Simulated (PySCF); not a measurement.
# CH₁₁AsSi₃: magnetic properties

What do calculations give for the magnetic properties of CH₁₁AsSi₃ (`[SiH3]C[Si@H]([SiH3])[AsH2]`)?

Programs: PySCF 2.14.0, with routines of our own; each step states its level. All values are computed. Atoms count from 0.

## 1. The starting structure

16 atoms, charge 0, multiplicity 1; geometry from: GFN2-xTB.

## 2. Magnetic properties: GIAO PBE0/pcSseg-1

The job: settings as JSON, then the geometry in Å.

```
{"job": {"kind": "mag", "xc": "PBE0", "basis": "pcSseg-1", "isotopologues": 2}, "charge": 0, "multiplicity": 1}
Si     2.663458     0.386714    -0.404311
C      0.911147    -0.148704    -0.894450
Si    -0.334691    -0.282607     0.556691
Si    -2.343959    -1.196333    -0.197594
As    -0.468637     1.825977     1.575915
H      3.506440     0.486779    -1.600509
H      2.598623     1.697965     0.257901
H      3.238849    -0.604400     0.508798
H      0.517432     0.563257    -1.623130
H      0.962162    -1.108366    -1.408387
H      0.294904    -1.195199     1.544765
H     -2.998518    -0.331353    -1.188009
H     -3.305080    -1.359881     0.898670
H     -2.204058    -2.510526    -0.831462
H     -1.708948     1.425669     2.323873
H     -1.336724     2.359952     0.469826
```

Level: GIAO PBE0/pcSseg-1 magnetisability, rotational g tensor and spin-rotation constants, non-relativistic, gas phase.

The run is started by

```
> OMP_NUM_THREADS=1 python excited_run.py task.json out
```

One launch serves the whole session: the jobs run in the order shown.

The program printed:

```text
coarse grid: 58944 points
cycle   1  E = -3148.0713293994  dE = -9.184e-01  |g| = 7.312e-01  |ddm| = 3.575e+00
cycle   2  E = -3148.0616424464  dE =  9.687e-03  |g| = 5.775e-01  |ddm| = 6.598e-01
cycle   3  E = -3148.1059076049  dE = -4.427e-02  |g| = 1.388e-01  |ddm| = 5.169e-01
cycle   4  E = -3148.1108052164  dE = -4.898e-03  |g| = 3.342e-02  |ddm| = 1.667e-01
cycle   5  E = -3148.1110416836  dE = -2.365e-04  |g| = 4.430e-03  |ddm| = 3.537e-02
cycle   6  E = -3148.1110461815  dE = -4.498e-06  |g| = 1.207e-03  |ddm| = 7.837e-03
final grid: 119152 points
cycle   7  E = -3148.1110499181  dE = -5.643e-08  |g| = 1.308e-03  |ddm| = 4.622e-03
cycle   8  E = -3148.1110498405  dE =  7.759e-08  |g| = 1.513e-03  |ddm| = 3.991e-03
cycle   9  E = -3148.1110504220  dE = -5.814e-07  |g| = 9.349e-05  |ddm| = 1.937e-03
cycle  10  E = -3148.1110504239  dE = -1.958e-09  |g| = 1.684e-05  |ddm| = 1.290e-04
cycle  11  E = -3148.1110504240  dE = -9.322e-11  |g| = 2.942e-06  |ddm| = 1.957e-05
converged SCF energy = -3148.1110504240

Magnetisability tensor (1e-30 J/T^2)
    -1766.89       -5.49       25.60
       -5.49    -1758.18        4.53
       25.60        4.53    -1767.32
isotropic -1764.13   principal values   -1794.11  -1756.82  -1741.47
isotropic susceptibility -106.238 1e-6 cm^3/mol

Inertial axes            a          b          c
rot. const./GHz      1.2611     1.0362     0.5987
chi total          -106.997   -105.905   -105.813
chi diamagnetic   -1025.592  -1324.179  -2072.411
chi paramagnetic    918.595   1218.274   1966.598
quadrupole/D A       -2.865      0.528      2.337
g nuclear            0.5327     0.5821     0.5465
g electronic        -0.5442    -0.5931    -0.5532
g total             -0.0115    -0.0110    -0.0067

Spin-rotation constants (kHz, H = +C I.J)
atom  isotope        aa         bb         cc
  4   75As        1.313      0.983      0.469
  5     1H       -0.038     -0.061     -0.032
  6     1H       -0.112      0.036     -0.052
  7     1H       -0.112     -0.095      0.020
  8     1H       -0.137     -0.129     -0.001
  9     1H       -0.134     -0.002     -0.072
 10     1H       -0.105     -0.095      0.022
 11     1H       -0.110     -0.103      0.017
 12     1H       -0.016     -0.079     -0.041
 13     1H       -0.118      0.031     -0.055
 14     1H       -0.008     -0.100     -0.063
 15     1H       -0.123     -0.104     -0.007
  0   29Si*      -0.651     -0.582     -0.328
  1    13C*       0.153      0.090      0.054
  2   29Si*      -0.711     -0.582     -0.363
  3   29Si*      -0.613     -0.521     -0.312
* in the singly substituted isotopologue

Isotopologues: g along a, b, c
2H    at 5,6,7,8,9,10,1    -0.0104    -0.0095    -0.0060
30Si  at 0                 -0.0116    -0.0106    -0.0065
```

It took 31 s on 1 thread of Intel Xeon 6975P-C, shared host; peak memory 0.83 GiB.

In short:

```
              quantity                      value
       magnetisability           -1764·10⁻³⁰ J/T²
  molar susceptibility        -106.2·10⁻⁶ cm³/mol
rotational g (a, b, c)  -0.0115, -0.0110, -0.0067
```

## 3. Magnetic properties: GIAO HSE06/cc-pVDZ

The job, as its differences from that of step 2:

```diff
@@ -1,2 +1,2 @@
-{"job": {"kind": "mag", "xc": "PBE0", "basis": "pcSseg-1", "isotopologues": 2}, "charge": 0, "multiplicity": 1}
+{"job": {"kind": "mag", "xc": "HSE06", "basis": "cc-pVDZ"}, "charge": 0, "multiplicity": 1}
 Si     2.663458     0.386714    -0.404311
```

With the program's defaults for keys left out, this is: GIAO HSE06/cc-pVDZ magnetisability, rotational g tensor and spin-rotation constants, non-relativistic, gas phase.

The program printed:

```text
coarse grid: 58944 points
cycle   1  E = -3148.3528571259  dE = -7.282e-01  |g| = 3.292e-01  |ddm| = 6.785e+00
cycle   2  E = -3148.3302021253  dE =  2.266e-02  |g| = 4.247e-01  |ddm| = 1.472e+00
cycle   3  E = -3148.3827002743  dE = -5.250e-02  |g| = 4.515e-02  |ddm| = 7.861e-01
cycle   4  E = -3148.3833582845  dE = -6.580e-04  |g| = 1.587e-02  |ddm| = 1.302e-01
cycle   5  E = -3148.3834565741  dE = -9.829e-05  |g| = 3.620e-03  |ddm| = 4.867e-02
cycle   6  E = -3148.3834609970  dE = -4.423e-06  |g| = 1.132e-03  |ddm| = 1.245e-02
final grid: 119152 points
cycle   7  E = -3148.3834587447  dE =  2.336e-07  |g| = 1.446e-03  |ddm| = 7.848e-03
cycle   8  E = -3148.3834581908  dE =  5.539e-07  |g| = 1.909e-03  |ddm| = 8.744e-03
cycle   9  E = -3148.3834596149  dE = -1.424e-06  |g| = 1.271e-04  |ddm| = 5.045e-03
cycle  10  E = -3148.3834596213  dE = -6.421e-09  |g| = 2.299e-05  |ddm| = 3.563e-04
cycle  11  E = -3148.3834595949  dE =  2.641e-08  |g| = 3.250e-06  |ddm| = 4.636e-05
cycle  12  E = -3148.3834596215  dE = -2.656e-08  |g| = 9.589e-07  |ddm| = 9.259e-06
cycle  13  E = -3148.3834596215  dE = -9.095e-13  |g| = 1.644e-07  |ddm| = 2.482e-06
converged SCF energy = -3148.3834596215

Magnetisability tensor (1e-30 J/T^2)
    -1770.51       -3.90       25.34
       -3.90    -1767.07        6.62
       25.34        6.62    -1777.76
isotropic -1771.78   principal values   -1801.40  -1765.51  -1748.43
isotropic susceptibility -106.699 1e-6 cm^3/mol

Inertial axes            a          b          c
rot. const./GHz      1.2611     1.0362     0.5987
chi total          -107.204   -106.360   -106.533
chi diamagnetic   -1023.420  -1322.450  -2070.548
chi paramagnetic    916.217   1216.090   1964.015
quadrupole/D A       -3.290      0.854      2.436
g nuclear            0.5327     0.5821     0.5465
g electronic        -0.5428    -0.5920    -0.5524
g total             -0.0101    -0.0099    -0.0059

Spin-rotation constants (kHz, H = +C I.J)
atom  isotope        aa         bb         cc
  4   75As        1.183      0.869      0.423
  5     1H       -0.038     -0.062     -0.033
  6     1H       -0.113      0.035     -0.053
  7     1H       -0.113     -0.097      0.020
  8     1H       -0.138     -0.130      0.002
  9     1H       -0.136      0.002     -0.073
 10     1H       -0.108     -0.095      0.023
 11     1H       -0.111     -0.104      0.017
 12     1H       -0.017     -0.080     -0.042
 13     1H       -0.119      0.031     -0.056
 14     1H       -0.006     -0.101     -0.063
 15     1H       -0.123     -0.105     -0.006
  0   29Si*      -0.568     -0.504     -0.284
  1    13C*       0.132      0.077      0.047
  2   29Si*      -0.619     -0.510     -0.317
  3   29Si*      -0.541     -0.460     -0.274
* in the singly substituted isotopologue
```

It took 42 s on 1 thread of Intel Xeon 6975P-C, shared host; peak memory 0.94 GiB.

From this job:

```
              quantity                      value
       magnetisability           -1772·10⁻³⁰ J/T²
  molar susceptibility        -106.7·10⁻⁶ cm³/mol
rotational g (a, b, c)  -0.0101, -0.0099, -0.0059
```

## 4. Magnetic properties: common gauge origin CAM-B3LYP/STO-3G

The job, as its differences from that of step 3:

```diff
@@ -1,2 +1,2 @@
-{"job": {"kind": "mag", "xc": "HSE06", "basis": "cc-pVDZ"}, "charge": 0, "multiplicity": 1}
+{"job": {"kind": "mag", "xc": "CAM-B3LYP", "basis": "STO-3G", "gauge": [0, 0, 0]}, "charge": 0, "multiplicity": 1}
 Si     2.663458     0.386714    -0.404311
```

Level: common gauge origin CAM-B3LYP/STO-3G magnetisability, rotational g tensor and spin-rotation constants, non-relativistic, gas phase.

The program printed:

```text
coarse grid: 58944 points
cycle   1  E = -3113.1247287278  dE = -3.288e+00  |g| = 5.382e-01  |ddm| = 4.316e+00
cycle   2  E = -3113.2267328370  dE = -1.020e-01  |g| = 2.899e-01  |ddm| = 1.594e+00
cycle   3  E = -3113.2602873205  dE = -3.355e-02  |g| = 4.010e-02  |ddm| = 5.550e-01
cycle   4  E = -3113.2608234672  dE = -5.361e-04  |g| = 1.135e-02  |ddm| = 7.524e-02
cycle   5  E = -3113.2608741632  dE = -5.070e-05  |g| = 2.165e-03  |ddm| = 2.220e-02
cycle   6  E = -3113.2608760979  dE = -1.935e-06  |g| = 3.210e-04  |ddm| = 4.728e-03
final grid: 119152 points
cycle   7  E = -3113.2608609090  dE = -4.147e-08  |g| = 1.708e-04  |ddm| = 9.423e-04
cycle   8  E = -3113.2608609164  dE = -7.414e-09  |g| = 1.072e-04  |ddm| = 4.842e-04
cycle   9  E = -3113.2608609205  dE = -4.102e-09  |g| = 1.155e-05  |ddm| = 1.791e-04
cycle  10  E = -3113.2608609206  dE = -6.139e-11  |g| = 2.942e-06  |ddm| = 2.168e-05
converged SCF energy = -3113.2608609206

Magnetisability tensor (1e-30 J/T^2)
   -15610.73     2482.89    -2532.07
     2482.89   -22691.76     4901.14
    -2532.07     4901.14   -25621.04
isotropic -21307.84   principal values  -30123.67 -19089.93 -14709.92
isotropic susceptibility -1283.188 1e-6 cm^3/mol

Inertial axes            a          b          c
rot. const./GHz      1.2611     1.0362     0.5987
chi total          -886.461  -1149.074  -1814.030
chi diamagnetic   -1013.532  -1309.542  -2059.104
chi paramagnetic    127.071    160.468    245.074
quadrupole/D A       -0.701     -1.684      2.385
g nuclear            0.5327     0.5821     0.5465
g electronic        -0.0753    -0.0781    -0.0689
g total              0.4574     0.5040     0.4776

Spin-rotation constants (kHz, H = +C I.J)
atom  isotope        aa         bb         cc
  4   75As        1.383      0.750      0.576
  5     1H        0.110      0.958      0.650
  6     1H       -1.003     -0.091     -0.502
  7     1H       -0.158      0.051      0.028
  8     1H       -0.377     -0.714     -0.638
  9     1H        0.565     -0.800     -0.102
 10     1H       -0.372     -0.428     -0.560
 11     1H       -0.334      0.133     -0.045
 12     1H       -0.758      0.863      0.204
 13     1H        0.962     -0.139      0.417
 14     1H       -0.077      0.013      0.023
 15     1H       -0.737     -0.205     -0.405
  0   29Si*      -0.524     -0.489     -0.258
  1    13C*       0.050     -0.168     -0.123
  2   29Si*      -0.442     -0.370     -0.149
  3   29Si*      -0.549     -0.497     -0.275
* in the singly substituted isotopologue
```

Wall time 3.3 s (1 thread of Intel Xeon 6975P-C, shared host); peak memory 0.43 GiB.

The run ended normally, but its values are not to be used for the molecule: a common gauge origin replaces GIAOs, so the magnetic properties depend on where the origin lies; the basis STO-3G is minimal.

## 5. The levels compared

```
             level  ξ (10⁻³⁰ J/T²)     g(a)     g(b)  gap (eV)  functions  time
GIAO PBE0/pcSseg-1           -1764  -0.0115  -0.0110      7.05        185  31 s
GIAO HSE06/cc-pVDZ           -1772  -0.0101  -0.0099      6.33        150  42 s
```

## 6. What came out

| quantity | value |
| --- | --- |
| magnetisability (step 2, GIAO PBE0/pcSseg-1) | -1764·10⁻³⁰ J/T² |
| molar susceptibility (step 2, GIAO PBE0/pcSseg-1) | -106.2·10⁻⁶ cm³/mol |
| rotational g (a, b, c) (step 2, GIAO PBE0/pcSseg-1) | -0.0115, -0.0110, -0.0067 |
| magnetisability over the levels | -1772 to -1764·10⁻³⁰ J/T² |
| runs | 0 failed, 1 ended on unsound input |

**Reading.** Steps that list no spin-orbit terms leave them out, which matters at and beside the heavy atoms. The magnetisability spreads by 0.4 % over 2 levels, from GIAO HSE06/cc-pVDZ (42 s) to GIAO PBE0/pcSseg-1 (31 s); the runs took 31 s to 42 s. Two levels can agree by chance, so this spread shows no convergence. Vibrational averaging and real surroundings are missing from these values.
